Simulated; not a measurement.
CH5AlOSiTe, SMILES C1[SiH2][O][AlH][Te]1, energies of removing a hydrogen

Computed with an electronic-structure code through its Python package.

Notebook, run cell by cell (the value of a cell's last expression is shown):

In [1]:
```python
import dft as az
```

In [2]:
```python
def single_point(molecule, charge=0, unpaired=0):
    calc = molecule.calculation().basis(gaussian="def2-TZVP").functional("R2SCAN0")
    if charge:
        calc = calc.charge(charge)
    if unpaired:
        calc = calc.spin("collinear", total=unpaired)
    report = calc.run(threads=1).report
    if report["published_state_doubts"]:
        print("  doubts:", report["published_state_doubts"])
    return report["free_energy_ev"]
```

In [3]:
```python
def without(molecule, index):
    rest = az.Crystal.molecule()
    for i, site in enumerate(molecule.cartesian_sites):
        if i != index:
            rest = rest.atom(site.symbol, site.position_ang)
    return rest

mol = (
    az.Crystal.molecule()
    .atom("C", [-1.0591, 0.7131, 0.3145])
    .atom("Si", [-0.1307, -0.8151, 0.6463])
    .atom("O", [0.4004, -1.4975, -0.8419])
    .atom("Al", [1.3364, -0.0636, -1.6121])
    .atom("Te", [-0.0184, 2.0664, -1.0278])
    .atom("H", [-2.0645, 0.4966, -0.1868])
    .atom("H", [-1.2965, 1.281, 1.2619])
    .atom("H", [-0.9554, -1.7615, 1.33])
    .atom("H", [1.0179, -0.4839, 1.5663])
    .atom("H", [2.8529, 0.0133, -1.4475])
)
```

In [4]:
```python
whole = single_point(mol, 0)
hydrogen = single_point(az.Crystal.molecule().atom("H", (0, 0, 0)), 0, 1)
print(f"E(molecule) = {whole:.5f} eV, E(H) = {hydrogen:.5f} eV")
for index in [6, 8, 9]:
    radical = single_point(without(mol, index), 0, 1)
    print(f"H{index}: homolysis {96.485332 * (radical + hydrogen - whole):.1f} kJ/mol")
```
```text
E(molecule) = -24936.21517 eV, E(H) = -13.60215 eV
H6: homolysis 442.9 kJ/mol
H8: homolysis 388.1 kJ/mol
H9: homolysis 295.1 kJ/mol
```

Notes:
- Total energies depend on the basis set; only differences at equal settings carry meaning.
- The geometry is a force-field or estimated start, not a minimum of this method, and the basis set is short of its limit. All parts are taken at fixed geometry, without zero-point energy.
- def2 sets replace the cores of elements past krypton by effective core potentials.
- The spin-orbit lowering of heavy atoms is left out.
- Timing: 2.9 min on 1 thread of Arm Neoverse V1, with other jobs on the host, peak memory 0.89 GiB.
